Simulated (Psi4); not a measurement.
# InH5S (In(H2S)H3): MP3/def2-SVPD (core potential)

What is the vertical ionisation energy of InH5S (In(H2S)H3) at MP3/def2-SVPD (core potential)? Input form: a QCSchema input.

The calculation is run with Psi4 1.11.

### 1 Starting point

InH5S: 7 atoms, total charge 0, spin state singlet. As SMILES, `[H][In]([H])([H])<-[SH2]`. Geometry: a GFN2-xTB relaxation, a rough one for these elements and not checked as a minimum.

Bond lengths: In1–S2 2.712 Å, S2–H3 1.332 Å, S2–H4 1.332 Å, In1–H5 1.691 Å, In1–H6 1.705 Å, In1–H7 1.691 Å. Angles: In1–S2–H3 91.0°, In1–S2–H4 90.7°, S2–In1–H5 98.1°, S2–In1–H6 91.1°, S2–In1–H7 97.7°, H3–S2–H4 92.4°, H5–In1–H6 118.3°, H5–In1–H7 120.5°, H6–In1–H7 118.3°.

### 2 The energy at MP3/def2-SVPD (core potential)

Input file input.json:

```json
{
  "schema_name": "qcschema_input",
  "schema_version": 1,
  "molecule": {
    "schema_name": "qcschema_molecule",
    "schema_version": 2,
    "symbols": ["In", "S", "H", "H", "H", "H", "H"],
    "geometry": [0.25620907, -0.42464036, -2.07900109, 0.27888578, -0.48760603, 3.04640859, 0.96207847, 1.93458822, 3.11591272, -2.17095517, 0.09021553, 3.09423756, 3.41634137, -0.34243727, -2.5405289, -1.36230356, 2.36066477, -2.10215024, -1.38027486, -3.13078486, -2.53487862],
    "molecular_charge": 0,
    "molecular_multiplicity": 1,
    "fix_symmetry": "c1",
    "fix_com": true,
    "fix_orientation": true
  },
  "driver": "energy",
  "model": {
    "method": "mp3",
    "basis": "def2-SVPD"
  },
  "keywords": {
    "reference": "rhf",
    "puream": true,
    "e_convergence": 1e-09,
    "d_convergence": 1e-08,
    "scf_type": "pk",
    "num_frozen_docc": 9,
    "mp_type": "conv"
  }
}
```

Started as:

```console
$ psi4 --qcschema input.json -n 1 --memory 1600MB
```

stdout:

```text
[...]
    !!!  WARNING: ECP capability is in beta. Please check occupations closely.  !!!
[...]
  Running in c1 symmetry.
[...]
  Nuclear repulsion =  114.580463974920477
[...]
  Multiplicity = 1
[...]
  Nalpha       = 21
  Nbeta        = 21
[...]
    Number of basis functions: 99
[...]
   @RHF iter   1:  -589.39573100927828   -9.43011e-01   3.41202e-03 DIIS/ADIIS
[...]
   @RHF iter  10:  -589.48178013940333   -3.08091e-11   6.48649e-09 DIIS
[...]
    Orbital Energies [Eh]
    ---------------------
    Doubly Occupied:
       1A    -91.994826     2A     -9.026810     3A     -6.714581
       4A     -6.713634     5A     -6.712034     6A     -5.357198
       7A     -3.617307     8A     -3.609782     9A     -3.609759
      10A     -1.046724    11A     -1.003156    12A     -0.999368
      13A     -0.998925    14A     -0.995974    15A     -0.995426
      16A     -0.642217    17A     -0.576311    18A     -0.546029
      19A     -0.432001    20A     -0.389157    21A     -0.384803
[...]
  @RHF Final Energy:  -589.48178013940333
   => Energetics <=
    Nuclear Repulsion Energy =            114.5804639749204767
    One-Electron Energy =               -1115.3924422429208789
    Two-Electron Energy =                 411.3301981285970896
    Total Energy =                       -589.4817801394033268
[...]
 Multipole Moments:
 ------------------------------------------------------------------------------------
     Multipole            Electronic (a.u.)      Nuclear  (a.u.)        Total (a.u.)
 ------------------------------------------------------------------------------------
 L = 1.  Multiply by 2.5417464519 to convert [e a0] to [Debye]
 Dipole X            :         -9.5070370            9.3074492           -0.1995878
 Dipole Y            :         16.1427450          -15.8068976            0.3358473
 Dipole Z            :         -2.9535754            4.1161071            1.1625317
 Magnitude           :                                                    1.2264211
[...]
	SCS-MP2 Total Energy (a.u.)        :  -589.76156478638779
	SOS-MP2 Total Energy (a.u.)        :  -589.76461288578935
[...]
	SOS-PI-MP2 Total Energy (a.u.)     :  -589.78636925089597
[...]
	MP2 Total Energy (a.u.)            :  -589.75546858758435
[...]
	SCS-MP3 Total Energy (a.u.)        :  -589.77094345552598
[...]
	MP3 Total Energy (a.u.)            :  -589.79298326413698
[...]
```

The result, in JSON:

```text
{
 "driver": "energy",
 "model": {
  "method": "mp3",
  "basis": "def2-SVPD"
 },
 "success": true,
 "return_result": -589.792983264137,
 "properties": {
  "calcinfo_nbasis": 99,
  "calcinfo_nmo": 99,
  "calcinfo_nalpha": 21,
  "calcinfo_nbeta": 21,
  "calcinfo_natom": 7,
  "nuclear_repulsion_energy": 114.58046397492048,
  "return_energy": -589.792983264137,
  "scf_one_electron_energy": -1115.3924422429209,
  "scf_two_electron_energy": 411.3301981285971,
  "scf_dipole_moment": [-0.19958782478127546, 0.3358473197990577, 1.1625316653237938],
  "scf_total_energy": -589.4817801394033,
  "scf_iterations": 10,
  "mp2_same_spin_correlation_energy": -0.05612479711488208,
  "mp2_opposite_spin_correlation_energy": -0.21756365106616535,
  "mp2_singles_energy": 0.0,
  "mp2_doubles_energy": -0.27368844818104743,
  "mp2_correlation_energy": -0.27368844818101934,
  "mp2_total_energy": -589.7554685875843
 }
}
```

Wall time 19 s (1 thread of Intel Xeon Platinum 8375C at 2.90GHz (Ice Lake), shared host); peak memory 0.78 GiB.

### 3 The doublet cation

Input file h5ins.json:

```json
{
 "schema_name": "qcschema_input",
 "schema_version": 1,
 "molecule": {
  "schema_name": "qcschema_molecule",
  "schema_version": 2,
  "symbols": ["In", "S", "H", "H", "H", "H", "H"],
  "geometry": [0.25620907, -0.42464036, -2.07900109, 0.27888578, -0.48760603, 3.04640859, 0.96207847, 1.93458822, 3.11591272, -2.17095517, 0.09021553, 3.09423756, 3.41634137, -0.34243727, -2.5405289, -1.36230356, 2.36066477, -2.10215024, -1.38027486, -3.13078486, -2.53487862],
  "molecular_charge": 1,
  "molecular_multiplicity": 2,
  "fix_symmetry": "c1"
 },
 "driver": "energy",
 "model": {
  "method": "mp3",
  "basis": "def2-SVPD"
 },
 "keywords": {
  "reference": "uhf",
  "puream": true,
  "e_convergence": 1e-09,
  "d_convergence": 1e-08,
  "scf_type": "pk",
  "num_frozen_docc": 9,
  "maxiter": 200,
  "mp_type": "conv"
 }
}
```

Started as:

```console
$ psi4 --qcschema h5ins.json -n 1 --memory 1600MB
```

stdout:

```text
[...]
    !!!  WARNING: ECP capability is in beta. Please check occupations closely.  !!!
[...]
  Running in c1 symmetry.
[...]
  Nuclear repulsion =  114.580463974920491
[...]
  Multiplicity = 2
[...]
  Nalpha       = 21
  Nbeta        = 20
[...]
    Number of basis functions: 99
[...]
   @UHF iter   1:  -589.01738020375774   -5.98507e-01   3.30049e-03 ADIIS/DIIS
[...]
   @UHF iter  22:  -589.14149689444457   -1.96678e-11   9.28849e-09 DIIS
[...]
   @S^2 Observed:                7.716692416E-01
[...]
    Orbital Energies [Eh]
    ---------------------
    Alpha Occupied:
       1A    -92.173935     2A     -9.204989     3A     -6.892338
       4A     -6.891574     5A     -6.890497     6A     -5.614469
       7A     -3.876782     8A     -3.868774     9A     -3.862766
      10A     -1.278238    11A     -1.258417    12A     -1.257119
      13A     -1.254734    14A     -1.245148    15A     -1.211845
      16A     -0.889202    17A     -0.812476    18A     -0.741335
      19A     -0.696904    20A     -0.619083    21A     -0.617382
    Alpha Virtual:
      22A     -0.113629    23A     -0.091844    24A     -0.073340
      25A     -0.065762    26A     -0.042332    27A     -0.039432
[...]
  @UHF Final Energy:  -589.14149689444457
   => Energetics <=
    Nuclear Repulsion Energy =            114.5804639749204910
    One-Electron Energy =               -1106.0729883434059957
    Two-Electron Energy =                 402.3510274740410182
    Total Energy =                       -589.1414968944445718
  UHF NO Occupations:
  HONO-2 :   19  A 1.9976203
  HONO-1 :   20  A 1.9917660
[...]
 Multipole Moments:
 ------------------------------------------------------------------------------------
     Multipole            Electronic (a.u.)      Nuclear  (a.u.)        Total (a.u.)
 ------------------------------------------------------------------------------------
 L = 1.  Multiply by 2.5417464519 to convert [e a0] to [Debye]
 Dipole X            :          0.4224102           -1.1477356           -0.7253254
 Dipole Y            :         -0.4906960            1.7387936            1.2480976
 Dipole Z            :        -42.8651493           43.5021359            0.6369866
 Magnitude           :                                                    1.5778455
[...]
	SCS-MP2 Total Energy (a.u.)        :  -589.39669587511662
	SOS-MP2 Total Energy (a.u.)        :  -589.39863516733919
[...]
	SOS-PI-MP2 Total Energy (a.u.)     :  -589.41841503448495
[...]
	MP2 Total Energy (a.u.)            :  -589.39281729067159
[...]
	SCS-MP3 Total Energy (a.u.)        :  -589.40517591729792
[...]
	MP3 Total Energy (a.u.)            :  -589.42673745939669
[...]
```

The result, in JSON:

```text
{
 "driver": "energy",
 "model": {
  "method": "mp3",
  "basis": "def2-SVPD"
 },
 "success": true,
 "return_result": -589.4267374593967,
 "properties": {
  "calcinfo_nbasis": 99,
  "calcinfo_nmo": 99,
  "calcinfo_nalpha": 21,
  "calcinfo_nbeta": 20,
  "calcinfo_natom": 7,
  "nuclear_repulsion_energy": 114.58046397492049,
  "return_energy": -589.4267374593967,
  "scf_one_electron_energy": -1106.072988343406,
  "scf_two_electron_energy": 402.351027474041,
  "scf_dipole_moment": [-0.7253253708413105, 1.2480976150670788, 0.6369866175110985],
  "scf_total_energy": -589.1414968944446,
  "scf_iterations": 22,
  "mp2_same_spin_correlation_energy": -0.05352172476965908,
  "mp2_opposite_spin_correlation_energy": -0.19779867145738247,
  "mp2_singles_energy": 0.0,
  "mp2_doubles_energy": -0.25132039622704155,
  "mp2_correlation_energy": -0.2513203962270154,
  "mp2_total_energy": -589.3928172906716
 }
}
```

It took 51 s on 1 thread of Intel Xeon Platinum 8375C at 2.90GHz (Ice Lake), shared host; peak memory 0.79 GiB.

### 4 Outcome

At MP3/def2-SVPD (core potential), 9 core orbitals frozen:

| quantity | value |
| --- | --- |
| singlet InH5S: total energy | -589.79298 Eh |
| singlet InH5S: HOMO energy (Hartree–Fock orbitals) | -10.47 eV |
| singlet InH5S: LUMO energy (Hartree–Fock orbitals) | 1.30 eV |
| singlet InH5S: HOMO–LUMO gap (Hartree–Fock orbitals) | 11.77 eV |
| singlet InH5S: correlation energy (9 core orbitals frozen) | -311.2 mEh |
| doublet cation: total energy | -589.42674 Eh |
| doublet cation: HOMO energy (Hartree–Fock orbitals) (highest over α and β) | -15.82 eV |
| doublet cation: LUMO energy (Hartree–Fock orbitals) (lowest over α and β) | -8.20 eV |
| doublet cation: correlation energy (9 core orbitals frozen) | -285.2 mEh |
| doublet cation: ⟨S²⟩ of the reference determinant | 0.772 |
| vertical ionisation energy (to the doublet cation) | 9.966 eV |

In words: The vertical ionisation energy comes to 9.97 eV (230 kcal/mol).
